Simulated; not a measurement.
# One shape, several levels: C2H4AlCl (SMILES C=[CH][AlH][Cl])

Aim: a comparison of 6 runs (BLYP/def2-SVP, HSE06/def2-SVP, PBE-QIDH/def2-SVP, PBE0/def2-SVP, SVWN5/def2-SVP, revPBE/def2-SVP) of C2H4AlCl. 

The results are computed with an electronic-structure code.

55 further runs of the same task are left out: 55 set aside as unsound or not needed. Runs told in other sessions of the task aren't counted.

### 1 Starting point

The species is C2H4AlCl (8 atoms), meant as a singlet with charge 0. As SMILES, `C=[CH][AlH][Cl]`. The C2–H7 distance was set to 2.399 Å, away from the relaxed value. At this shape a bond of the SMILES string is far longer than usual.

Bond lengths: C1–C2 1.335 Å, C2–Al3 1.929 Å, Al3–Cl4 2.104 Å, C1–H5 1.088 Å, C1–H6 1.088 Å, Al3–H8 1.576 Å. Angles: C1–C2–Al3 121.5°, C2–Al3–Cl4 116.6°, C2–C1–H5 121.8°, C2–C1–H6 122.6°, C2–Al3–H8 125.7°, Cl4–Al3–H8 117.6°, H5–C1–H6 115.6°.

### 2 The energy at BLYP/def2-SVP (run 1)

run.yaml

```yaml
crystal:
  periodic: [false, false, false]
  atoms:
    - symbol: C
      position_ang: [-1.285929, 0.755287, -1.055191]
    - symbol: C
      position_ang: [-0.469829, -0.069613, -0.394291]
    - symbol: Al
      position_ang: [-0.645829, -1.985813, -0.531891]
    - symbol: Cl
      position_ang: [-2.189629, -2.704613, -1.767491]
    - symbol: H
      position_ang: [-2.081629, 0.381787, -1.695591]
    - symbol: H
      position_ang: [-1.202229, 1.838487, -0.991191]
    - symbol: H
      position_ang: [1.226800, 0.936000, 0.970800]
    - symbol: H
      position_ang: [0.262371, -3.048313, 0.197009]
basis:
  gaussian: {orbitals: def2-SVP}
hamiltonian: {xc: {name: BLYP}}
accuracy: high
output: {orbitals: {seedname: orbitals}}
```

Run with:

```sh
$ dft run run.yaml --threads 1 --pin off --max-ram 3480MiB --events-out events.jsonl --progress --plain --runs-dir runs
```

Output:

```text
Warning: RAYON_NUM_THREADS=1 ignored (pool sized by the plan → 1); use --threads N
Functional definition: BLYP
  name "BLYP"
  parameter beta = 0.0042
  parameter a = 0.04918
  parameter b = 0.132
  parameter c = 0.2533
  parameter d = 0.349
  exchange = b88_x(beta = beta)
  correlation = lyp_c(a = a, b = b, c = c, d = d)
1827 factors; integrals over basis functions are off by at most 7.4e-9 eV
mean field evaluation 1: about -21231.4492 eV, gradient 6.4e1 eV
mean field evaluation 2: about -21160.3576 eV, gradient 1.3e2 eV
mean field evaluation 4: about -21238.5192 eV, gradient 3.6e1 eV
mean field evaluation 8: about -21246.6464 eV, gradient 5.3e0 eV
mean field evaluation 16: about -21246.7881 eV, gradient 2.6e-3 eV
mean field -21246.78812783 eV, -780.8050621077 hartree, gradient 4.0e-8 eV, S^2 0.000000; 0 other end points of the search recorded, 0 dependent functions left out
reference -21246.78818640 eV, -780.8050642599 hartree; 23, 23 occupied and 61, 61 virtual orbitals, 1827 factors
Total energy: -21246.78818640 eV, -780.8050642599 hartree
```

It took 9 s on 1 thread of Arm Neoverse N1, shared host; peak memory 0.21 GiB.

### 3 A single-point energy at HSE06/def2-SVP (run 2)

in.yaml

```yaml
crystal:
  periodic: [false, false, false]
  atoms:
    - {symbol: C, position_ang: [-1.285929, 0.755287, -1.055191]}
    - {symbol: C, position_ang: [-0.469829, -0.069613, -0.394291]}
    - {symbol: Al, position_ang: [-0.645829, -1.985813, -0.531891]}
    - {symbol: Cl, position_ang: [-2.189629, -2.704613, -1.767491]}
    - {symbol: H, position_ang: [-2.081629, 0.381787, -1.695591]}
    - {symbol: H, position_ang: [-1.202229, 1.838487, -0.991191]}
    - {symbol: H, position_ang: [1.226800, 0.936000, 0.970800]}
    - {symbol: H, position_ang: [0.262371, -3.048313, 0.197009]}
basis:
  gaussian:
    orbitals: def2-SVP
hamiltonian:
  xc: {name: HSE06}
accuracy: high
output:
  orbitals: {seedname: orbitals}
```

Run with:

```sh
$ dft run in.yaml --threads 1 --pin off --max-ram 3480MiB --events-out events.jsonl --progress --plain --runs-dir runs
```

Output:

```text
Warning: RAYON_NUM_THREADS=1 ignored (pool sized by the plan → 1); use --threads N
Functional definition: HSE06
  name "HSE06"
  parameter a = 0.25
  parameter omega = 0.11/bohr
  exchange = pbe_x - a*pbe_x_sr(omega) + a*exact_x_sr(omega)
  correlation = pbe_c
1827 factors; integrals over basis functions are off by at most 7.4e-9 eV
107 factors; integrals over basis functions are off by at most 1.2e-9 eV
mean field evaluation 1: about -21227.1872 eV, gradient 5.1e1 eV
mean field evaluation 2: about -21198.7078 eV, gradient 9.6e1 eV
mean field evaluation 4: about -21235.7450 eV, gradient 1.6e1 eV
mean field evaluation 8: about -21236.9873 eV, gradient 3.1e-1 eV
mean field evaluation 16: about -21237.1193 eV, gradient 2.2e-4 eV
mean field -21237.11931490 eV, -780.4497397859 hartree, gradient 5.7e-8 eV, S^2 0.000000; 0 other end points of the search recorded, 0 dependent functions left out
reference -21237.11931850 eV, -780.4497399185 hartree; 23, 23 occupied and 61, 61 virtual orbitals, 1827 factors
Total energy: -21237.11931850 eV, -780.4497399185 hartree
```

Run time: 14 s. Hardware: 1 thread of Arm Neoverse N1, shared host; peak memory 0.28 GiB.

Runs 3 to 5 aren't shown in full; the table further down has their settings and results.

### 4 A single-point energy at revPBE/def2-SVP (run 6)

run.yaml

```yaml
crystal:
  periodic: [false, false, false]
  atoms:
    - {symbol: C, position_ang: [-1.285929, 0.755287, -1.055191]}
    - {symbol: C, position_ang: [-0.469829, -0.069613, -0.394291]}
    - {symbol: Al, position_ang: [-0.645829, -1.985813, -0.531891]}
    - {symbol: Cl, position_ang: [-2.189629, -2.704613, -1.767491]}
    - {symbol: H, position_ang: [-2.081629, 0.381787, -1.695591]}
    - {symbol: H, position_ang: [-1.202229, 1.838487, -0.991191]}
    - {symbol: H, position_ang: [1.226800, 0.936000, 0.970800]}
    - {symbol: H, position_ang: [0.262371, -3.048313, 0.197009]}
basis:
  gaussian:
    orbitals: def2-SVP
hamiltonian:
  xc: {name: revPBE}
accuracy: high
output:
  orbitals: {seedname: orbitals}
```

Run with:

```sh
$ dft run run.yaml --threads 1 --pin off --max-ram 3480MiB --events-out events.jsonl --progress --plain --runs-dir runs
```

Output:

```text
Warning: RAYON_NUM_THREADS=1 ignored (pool sized by the plan → 1); use --threads N
Functional definition: revPBE
  name "revPBE"
  parameter kappa = 1.245
  parameter beta = 0.06672455060314922
  exchange = pbe_x(kappa = kappa, mu = beta*pi^2/3)
  correlation = pbe_c(beta = beta)
1827 factors; integrals over basis functions are off by at most 7.4e-9 eV
mean field evaluation 1: about -21229.8375 eV, gradient 6.0e1 eV
mean field evaluation 2: about -21167.1728 eV, gradient 1.3e2 eV
mean field evaluation 4: about -21235.6723 eV, gradient 3.6e1 eV
mean field evaluation 8: about -21243.4787 eV, gradient 4.9e0 eV
mean field evaluation 16: about -21243.5967 eV, gradient 3.2e-3 eV
mean field -21243.59673857 eV, -780.6877807154 hartree, gradient 6.5e-8 eV, S^2 0.000000; 0 other end points of the search recorded, 0 dependent functions left out
reference -21243.59674306 eV, -780.6877808804 hartree; 23, 23 occupied and 61, 61 virtual orbitals, 1827 factors
Total energy: -21243.59674306 eV, -780.6877808804 hartree
```

It took 8.7 s on 1 thread of Arm Neoverse N1, shared host; peak memory 0.21 GiB.

### 5 The series

| run | level | frozen core orbitals | energy (Eh) | HOMO energy (eV) | LUMO energy (eV) | HOMO–LUMO gap (eV) | wall time |
| --- | --- | --- | --- | --- | --- | --- | --- |
| 1 | BLYP/def2-SVP | – | -780.805064 | -5.96 | -3.84 | 2.12 | 9 s |
| 2 | HSE06/def2-SVP | – | -780.449740 | -6.65 | -3.59 | 3.06 | 14 s |
| 3 | PBE-QIDH/def2-SVP | 12 | -780.230972 | -8.33 | -1.49 | 6.84 | 16 s |
| 4 | PBE0/def2-SVP | – | -780.467674 | -7.03 | -3.22 | 3.81 | 12 s |
| 5 | SVWN5/def2-SVP | – | -777.559585 | -6.19 | -4.02 | 2.17 | 6 s |
| 6 | revPBE/def2-SVP | – | -780.687781 | -6.09 | -3.95 | 2.14 | 8.7 s |

### 6 Summary of results

| quantity | value |
| --- | --- |
| run 6: total energy | -780.68778 Eh |
| run 6: HOMO energy | -6.09 eV |
| run 6: LUMO energy | -3.95 eV |
| run 6: HOMO–LUMO gap | 2.14 eV |

What this shows: The HOMO–LUMO gap runs from 2.12 eV (BLYP/def2-SVP) to 6.84 eV (PBE-QIDH/def2-SVP). A double hybrid's value is that of its SCF part. Totals of different functionals can't be ranked against each other. In run 3 the log says that unrestricted orbitals would lower the reference, so the values rest on an unstable closed-shell determinant (other closed-shell runs at this shape may share the fault). In all runs a closed-shell determinant meets a far-stretched bond; if it breaks into open shells, such a determinant describes it badly, and no broken-symmetry solution was shown. All runs together took 65 s, the longest 16 s.
